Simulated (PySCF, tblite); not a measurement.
**C₅H₁₀GeOS: geometry, infrared bands and NMR shifts**

Aim: predict the infrared bands and NMR shifts of C₅H₁₀GeOS (`CC(=O)/C=[CH]/[Ge@@H]([CH3])[SH]`).

Computed with tblite 0.8.0 and PySCF 2.14.0, with density-fitted response routines of our own, on a single molecule in the gas phase. Atoms count from 0, in the outputs and in this text.

**1. Starting geometry**

18 atoms, charge 0, multiplicity 1; geometry from: force field or distance geometry start.

Bonds of the start (Å): C0–C1 1.50, C1–O2 1.28, C1–C3 1.45, C3–C4 1.34, C4–Ge5 1.92, Ge5–C6 1.93, Ge5–S7 2.21, C0–H8 1.09, C0–H9 1.10, C0–H10 1.10, C3–H11 1.08, C4–H12 1.09, Ge5–H13 1.54, C6–H14 1.10, C6–H15 1.14, C6–H16 1.12, S7–H17 1.43.

**2. Relaxing the molecule with GFN2-xTB**

Job settings and geometry (Å):

```
{"job": {"kind": "relax", "xc": "GFN2-xTB", "basis": "xTB"}, "charge": 0, "multiplicity": 1}
C      3.230200     0.621600    -0.697100
C      2.222600    -0.323800    -0.125700
O      2.579200    -1.377000     0.506600
C      0.806100    -0.059200    -0.263600
C     -0.134500    -0.863900     0.238200
Ge    -1.995000    -0.453500     0.006200
C     -2.298500     1.382800    -0.496100
S     -2.729600    -1.771300    -1.613800
H      2.877900     1.657700    -0.664800
H      3.312000     0.346600    -1.757700
H      4.145600     0.457800    -0.106600
H      0.465600     0.825400    -0.783200
H      0.135500    -1.771900     0.781000
H     -2.744700    -0.875200     1.289500
H     -1.361900     1.952500    -0.447600
H     -3.014600     1.892200     0.225900
H     -2.756700     1.474000    -1.515500
H     -2.748000    -3.108500    -1.116800
```

Run with:

```sh
$ OMP_NUM_THREADS=1 python probes_run.py task.json out
```

One launch serves the whole session: the jobs run in the order shown.

The log of the run:

```text
step      E/eV     max force
  0    -680.15966    4.194
  1    -680.38633    3.905
  2    -680.52199    0.778
  3    -680.55807    0.433
  4    -680.59623    0.724
  5    -680.62122    0.638
  6    -680.64008    0.251
  7    -680.64739    0.215
  8    -680.65606    0.320
  9    -680.66347    0.300
 10    -680.67068    0.181
 11    -680.67649    0.145
 12    -680.68087    0.175
 13    -680.68410    0.151
 14    -680.68605    0.090
 15    -680.68724    0.092
 16    -680.68821    0.090
 17    -680.68928    0.096
 18    -680.69048    0.085
 19    -680.69162    0.085
 20    -680.69268    0.076
 21    -680.69376    0.070
 22    -680.69484    0.080
 23    -680.69578    0.068
 24    -680.69648    0.065
 25    -680.69704    0.072
 26    -680.69764    0.073
 27    -680.69844    0.068
 28    -680.69944    0.067
 29    -680.70051    0.070
 30    -680.70148    0.069
 31    -680.70229    0.081
 32    -680.70300    0.081
 33    -680.70361    0.063
 34    -680.70412    0.060
 35    -680.70462    0.066
 36    -680.70525    0.057
 37    -680.70606    0.063
 38    -680.70696    0.058
 39    -680.70774    0.063
 40    -680.70829    0.049
 41    -680.70874    0.048
 42    -680.70932    0.055
 43    -680.71009    0.092
 44    -680.71101    0.109
 45    -680.71191    0.082
 46    -680.71271    0.064
 47    -680.71342    0.066
 48    -680.71415    0.089
 49    -680.71486    0.084
 50    -680.71543    0.049
 51    -680.71573    0.082
 52    -680.71622    0.059
 53    -680.71672    0.065
 54    -680.71731    0.065
 55    -680.71772    0.057
 56    -680.71801    0.034
 57    -680.71828    0.033
 58    -680.71849    0.039
 59    -680.71867    0.041
 60    -680.71887    0.033
 61    -680.71907    0.040
 62    -680.71930    0.042
 63    -680.71956    0.042
 64    -680.71987    0.042
 65    -680.72020    0.054
 66    -680.72058    0.061
 67    -680.72105    0.061
 68    -680.72159    0.078
 69    -680.72218    0.073
 70    -680.72276    0.050
 71    -680.72345    0.045
 72    -680.72382    0.052
 73    -680.72448    0.062
 74    -680.72492    0.044
 75    -680.72520    0.026
 76    -680.72533    0.027
 77    -680.72544    0.032
 78    -680.72557    0.037
 79    -680.72576    0.031
 80    -680.72604    0.040
 81    -680.72639    0.047
 82    -680.72682    0.047
 83    -680.72745    0.052
 84    -680.72783    0.065
 85    -680.72851    0.058
 86    -680.72887    0.053
 87    -680.72928    0.034
 88    -680.72950    0.035
 89    -680.72978    0.039
 90    -680.73010    0.048
 91    -680.73064    0.070
 92    -680.73137    0.077
 93    -680.73049    0.184
 94    -680.73237    0.060
 95    -680.73268    0.052
 96    -680.73341    0.073
 97    -680.73381    0.071
 98    -680.73470    0.052
 99    -680.73507    0.043
100    -680.73538    0.044
101    -680.73571    0.057
102    -680.73638    0.084
103    -680.73696    0.062
104    -680.73733    0.036
105    -680.73753    0.046
106    -680.73781    0.067
107    -680.73828    0.086
108    -680.73881    0.064
109    -680.73910    0.048
110    -680.73944    0.052
111    -680.73988    0.085
112    -680.74055    0.122
113    -680.74131    0.085
114    -680.74189    0.058
115    -680.74216    0.036
116    -680.74234    0.033
117    -680.74250    0.030
118    -680.74263    0.027
119    -680.74273    0.023
120    -680.74279    0.017
121    -680.74284    0.020
122    -680.74288    0.017
123    -680.74292    0.017
124    -680.74294    0.012
125    -680.74297    0.014
126    -680.74303    0.019
127    -680.74313    0.026
128    -680.74327    0.031
129    -680.74341    0.031
130    -680.74354    0.021
131    -680.74364    0.025
132    -680.74372    0.026
133    -680.74380    0.018
134    -680.74388    0.017
135    -680.74392    0.019
136    -680.74401    0.017
137    -680.74406    0.014
138    -680.74411    0.014
139    -680.74415    0.028
140    -680.74419    0.015
141    -680.74422    0.012
142    -680.74426    0.016
143    -680.74428    0.017
144    -680.74433    0.013
145    -680.74435    0.009
```

Step by step: (not every step is listed)

| step | energy from step 0 (eV) | largest force (eV/Å) |
| --- | --- | --- |
| 0 | 0.0000 | 4.1939 |
| 1 | -0.2267 | 3.9046 |
| 2 | -0.3623 | 0.7779 |
| 3 | -0.3984 | 0.4334 |
| 4 | -0.4366 | 0.7242 |
| 5 | -0.4616 | 0.6382 |
| 6 | -0.4804 | 0.2514 |
| 7 | -0.4877 | 0.2153 |
| 8 | -0.4964 | 0.3198 |
| 21 | -0.5341 | 0.0697 |
| 34 | -0.5445 | 0.0604 |
| 47 | -0.5538 | 0.0658 |
| 60 | -0.5592 | 0.0328 |
| 73 | -0.5648 | 0.0619 |
| 86 | -0.5692 | 0.0530 |
| 99 | -0.5754 | 0.0435 |
| 112 | -0.5809 | 0.1220 |
| 125 | -0.5833 | 0.0143 |
| 138 | -0.5844 | 0.0139 |
| 140 | -0.5845 | 0.0153 |
| 141 | -0.5846 | 0.0118 |
| 142 | -0.5846 | 0.0161 |
| 143 | -0.5846 | 0.0170 |
| 144 | -0.5847 | 0.0127 |
| 145 | -0.5847 | 0.0093 |

Distances of close pairs at the start and the end, largest changes first:

| bond | before (Å) | after (Å) | change (Å) |
| --- | --- | --- | --- |
| S7–H17 | 1.427 | 1.326 | -0.101 |
| C1–O2 | 1.279 | 1.209 | -0.070 |
| C6–H15 | 1.137 | 1.087 | -0.051 |
| Ge5–C6 | 1.928 | 1.975 | +0.047 |
| C4–Ge5 | 1.919 | 1.967 | +0.047 |
| C6–H16 | 1.121 | 1.087 | -0.034 |
| C1–C3 | 1.448 | 1.482 | +0.034 |
| Ge5–H13 | 1.545 | 1.523 | -0.022 |

The final coordinates are the input of the step that follows.

**3. Vibrational analysis with GFN2-xTB**

Job settings and geometry (Å):

```
{"job": {"kind": "ir", "xc": "GFN2-xTB", "basis": "xTB"}, "charge": 0, "multiplicity": 1}
C      3.218266     0.474333    -0.814575
C      2.263253    -0.402360    -0.045436
O      2.627528    -1.305926     0.670947
C      0.833717    -0.066242    -0.241848
C     -0.137439    -0.786704     0.314633
Ge    -2.056374    -0.445346     0.053233
C     -2.453445     1.420758    -0.457568
S     -2.774600    -1.745002    -1.607626
H      3.116372     1.504118    -0.476237
H      2.974744     0.440414    -1.874773
H      4.240994     0.141197    -0.661930
H      0.614585     0.790866    -0.864185
H      0.160503    -1.633698     0.922129
H     -2.787184    -0.855917     1.325062
H     -2.076886     2.112726     0.290135
H     -3.525879     1.566248    -0.555123
H     -1.992007     1.652313    -1.414484
H     -2.254910    -2.855461    -1.103533
```

The log of the run:

```text
mode    cm-1     km/mol
  1      13.7      3.83
  2      51.8      3.95
  3      76.4      1.67
  4      79.5      3.96
  5     100.6      0.81
  6     130.6      0.54
  7     133.1      6.08
  8     146.1     30.67
  9     161.4      4.02
 10     199.6      8.00
 11     233.5     17.04
 12     374.6     27.37
 13     379.6     12.97
 14     519.4     13.18
 15     541.1      7.01
 16     577.4      3.05
 17     588.5    133.91
 18     635.3    114.30
 19     675.6     20.60
 20     695.6     68.18
 21     727.7     27.49
 22     781.5    124.93
 23     803.3    119.75
 24     896.8      4.02
 25     982.7     27.16
 26     989.8     20.38
 27    1008.4     24.71
 28    1146.0     32.50
 29    1181.8    199.60
 30    1288.5     56.68
 31    1314.3      6.82
 32    1365.0     37.96
 33    1446.5      0.83
 34    1450.4      1.03
 35    1452.2     10.82
 36    1458.0      9.85
 37    1617.5     91.98
 38    1738.6    246.20
 39    1837.6    442.47
 40    2434.8     95.67
 41    3011.5     14.89
 42    3019.5      9.15
 43    3019.6      8.21
 44    3021.9      7.33
 45    3024.7     25.00
 46    3027.1      3.75
 47    3053.8     23.20
 48    3061.4     18.04
```

The strongest bands and the atoms that carry them (share of the mass-weighted mode):

| cm⁻¹ | km/mol | atoms |
| --- | --- | --- |
| 588 | 133.9 | H13 61 %, H16 12 % |
| 635 | 114.3 | H13 75 % |
| 782 | 124.9 | H15 35 %, H14 34 %, C6 16 % |
| 803 | 119.8 | H16 39 %, C6 16 %, H13 15 %, H14 15 % |
| 1182 | 199.6 | C1 42 %, H12 29 % |
| 1739 | 246.2 | C1 60 %, O2 35 % |
| 1838 | 442.5 | H13 98 % |
| 2435 | 95.7 | H17 97 % |

**4. Nuclear shieldings: PBE0/pcSseg-1**

Settings changed since step 3:

```diff
@@ -1,2 +1,2 @@
-{"job": {"kind": "ir", "xc": "GFN2-xTB", "basis": "xTB"}, "charge": 0, "multiplicity": 1}
+{"job": {"kind": "nmr", "xc": "PBE0", "basis": "pcSseg-1"}, "charge": 0, "multiplicity": 1}
 C      3.218266     0.474333    -0.814575
```

With the program's defaults for keys left out, this is: GIAO PBE0/pcSseg-1 NMR shielding, non-relativistic, gas phase.

The log of the run:

```text
coarse grid: 69536 points
cycle   1  E = -2745.7955331478  dE =  1.975e-01  |g| = 1.202e+00  |ddm| = 3.920e+00
cycle   2  E = -2745.3600303506  dE =  4.355e-01  |g| = 1.889e+00  |ddm| = 3.225e+00
cycle   3  E = -2745.9579820813  dE = -5.980e-01  |g| = 4.338e-01  |ddm| = 2.740e+00
cycle   4  E = -2745.9921902851  dE = -3.421e-02  |g| = 8.664e-02  |ddm| = 4.153e-01
cycle   5  E = -2745.9931950534  dE = -1.005e-03  |g| = 2.060e-02  |ddm| = 8.307e-02
cycle   6  E = -2745.9932792402  dE = -8.419e-05  |g| = 9.454e-03  |ddm| = 2.717e-02
cycle   7  E = -2745.9932993883  dE = -2.015e-05  |g| = 3.344e-03  |ddm| = 9.238e-03
cycle   8  E = -2745.9933020624  dE = -2.674e-06  |g| = 6.592e-04  |ddm| = 3.547e-03
final grid: 145752 points
cycle   9  E = -2745.9933331252  dE =  2.015e-07  |g| = 1.302e-03  |ddm| = 3.257e-03
cycle  10  E = -2745.9933320217  dE =  1.104e-06  |g| = 2.751e-03  |ddm| = 3.663e-03
cycle  11  E = -2745.9933334604  dE = -1.439e-06  |g| = 1.151e-04  |ddm| = 2.524e-03
cycle  12  E = -2745.9933334637  dE = -3.255e-09  |g| = 1.157e-05  |ddm| = 1.004e-04
cycle  13  E = -2745.9933334637  dE = -3.593e-11  |g| = 4.326e-06  |ddm| = 1.416e-05
converged SCF energy = -2745.9933334637

GIAO shielding tensors (ppm)
atom      isotropic    diamagn.    paramagn.     s11        s22        s33       span
  0 C      153.220     252.589     -99.369    134.503    136.087    189.070     54.567
  1 C      -10.372     247.612    -257.984   -101.343    -32.485    102.712    204.055
  2 O     -305.954     401.397    -707.352   -894.106   -398.642    374.884   1268.990
  3 C       41.327     261.933    -220.606    -73.314     58.195    139.101    212.416
  4 C       30.143     262.261    -232.119    -83.957     -0.394    174.779    258.735
  5 Ge    1364.202    2756.434   -1392.232   1314.563   1361.172   1416.871    102.308
  6 C      189.714     251.420     -61.706    181.778    188.289    199.075     17.297
  7 S      742.506    1056.873    -314.368    652.272    702.486    872.760    220.488
  8 H       29.416      29.984      -0.568     26.229     29.225     32.795      6.565
  9 H       29.374      29.752      -0.378     26.199     29.573     32.350      6.150
 10 H       29.614      27.010       2.603     26.115     27.951     34.774      8.659
 11 H       25.023      37.970     -12.947     19.464     22.638     32.968     13.503
 12 H       23.799      34.953     -11.154     20.676     22.455     28.266      7.590
 13 H       26.182      29.310      -3.127     19.701     20.753     38.092     18.391
 14 H       31.271      31.523      -0.252     26.219     27.666     39.928     13.709
 15 H       30.944      27.447       3.498     25.422     28.193     39.218     13.797
 16 H       30.907      31.629      -0.722     26.136     28.373     38.210     12.074
 17 H       31.726      30.299       1.427     22.954     28.168     44.056     21.102
```

It took 50 s on 1 thread of Arm Neoverse V2, shared host; peak memory 0.91 GiB.

Shifts follow as δ = σ(reference) − σ, with reference shieldings (ppm) from runs at the same level and on the same kind of geometry: ¹H TMS 31.72, ¹³C TMS 186.9, ¹⁷O H2O 336.1, ³³S CS2 504, ⁷³Ge GeMe4 1331. The references are single molecules in the gas phase, so shifts against H2O, NH3, PH3, H3PO4 or CFCl3 are not on the usual liquid scales and can be off by tens of ppm. Atoms listed in one row are averaged.

| atoms | environment | σ (ppm) | δ (ppm) |
| --- | --- | --- | --- |
| C1 | ketone carbonyl carbon | -10.4 | 197.3 |
| C4 | β carbon of a C=C–C=O unit | 30.1 | 156.8 |
| C3 | α carbon of a C=C–C=O unit | 41.3 | 145.6 |
| C0 | methyl carbon α to a carbonyl | 153.2 | 33.7 |
| C6 | methyl carbon bonded to Ge | 189.7 | -2.8 |
| H12 | hydrogen on a β carbon of a C=C–C=O unit | 23.80 | 7.92 |
| H11 | hydrogen on an α carbon of a C=C–C=O unit | 25.02 | 6.69 |
| H13 | hydrogen on a germanium bonded to 2 C, S | 26.18 | 5.53 |
| H8, H9, H10 | hydrogen on a methyl carbon α to a carbonyl | 29.47 | 2.25 |
| H14, H15, H16 | hydrogen on a methyl carbon bonded to Ge | 31.04 | 0.68 |
| H17 | hydrogen on a sulfur bonded to Ge | 31.73 | -0.01 |
| O2 | ketone oxygen | -306.0 | 642.0 |
| Ge5 | germanium bonded to 2 C, S, H | 1364 | -33 |
| S7 | sulfur bonded to Ge, H | 743 | -239 |

The run also stored atomic charges by several schemes (e):

| atoms | Mulliken | IAO | Hirshfeld | ESP fit |
| --- | --- | --- | --- | --- |
| C0 | -0.26 | -0.48 | -0.12 | -0.66 |
| C1 | 0.21 | 0.38 | 0.16 | 0.83 |
| O2 | -0.36 | -0.42 | -0.23 | -0.53 |
| C3 | -0.19 | -0.19 | -0.06 | -0.49 |
| C4 | -0.36 | -0.34 | -0.11 | -0.15 |
| Ge5 | 0.53 | 0.74 | 0.36 | 0.45 |
| C6 | -0.54 | -0.68 | -0.20 | -0.27 |
| S7 | -0.30 | -0.32 | -0.17 | -0.40 |

Mayer bond orders: C0–C1 1.02, C1–O2 2.02, C1–C3 0.95, C3–C4 1.79, C4–Ge5 0.86, Ge5–C6 1.03, Ge5–S7 1.06.

**5. What came out**

| quantity | value |
| --- | --- |
| strongest single infrared mode (GFN2-xTB) | 1838 cm⁻¹, 442 km/mol |
| zero-point energy (GFN2-xTB) | 80.7 kcal/mol |
| ¹³C shifts against TMS (PBE0/pcSseg-1) | 197.3, 156.8, 145.6, 33.7, -2.8 ppm |
| ¹H shifts against TMS (PBE0/pcSseg-1, means over atoms taken as alike) | 7.92, 6.69, 5.53, 2.25, 0.68, -0.01 ppm |
| ¹⁷O shifts against H2O (PBE0/pcSseg-1) | 642.0 ppm |
| ⁷³Ge shifts against GeMe4 (PBE0/pcSseg-1) | -33 ppm |
| ³³S shifts against CS2 (PBE0/pcSseg-1) | -239 ppm |

What this shows: The optimisation took 145 steps and gained 0.585 eV; among the close pairs (by a distance rule), S7–H17 changed most, from 1.427 to 1.326 Å. No mode is imaginary among the 48: a minimum at this level. The strongest single mode, at 1838 cm⁻¹, moves mainly H13. Unscaled tight-binding wavenumbers are off by several per cent, some by more. Its intensities can rank the bands wrongly. C1 (ketone carbonyl carbon) lies farthest downfield among carbon, at 197.3 ppm; the double bond to the heteroatom, with no lone-pair donor beside it, deshields it most. H12 (hydrogen on a β carbon of a C=C–C=O unit) lies farthest downfield among hydrogen, at 7.92 ppm; attached to an sp2 carbon and in the plane of the double bond. At PBE0/pcSseg-1: The largest span, 1269 ppm, is at O2, where the paramagnetic term is -707 ppm. Spin-orbit coupling is left out, which matters for shieldings and couplings at and beside the heavy atoms.
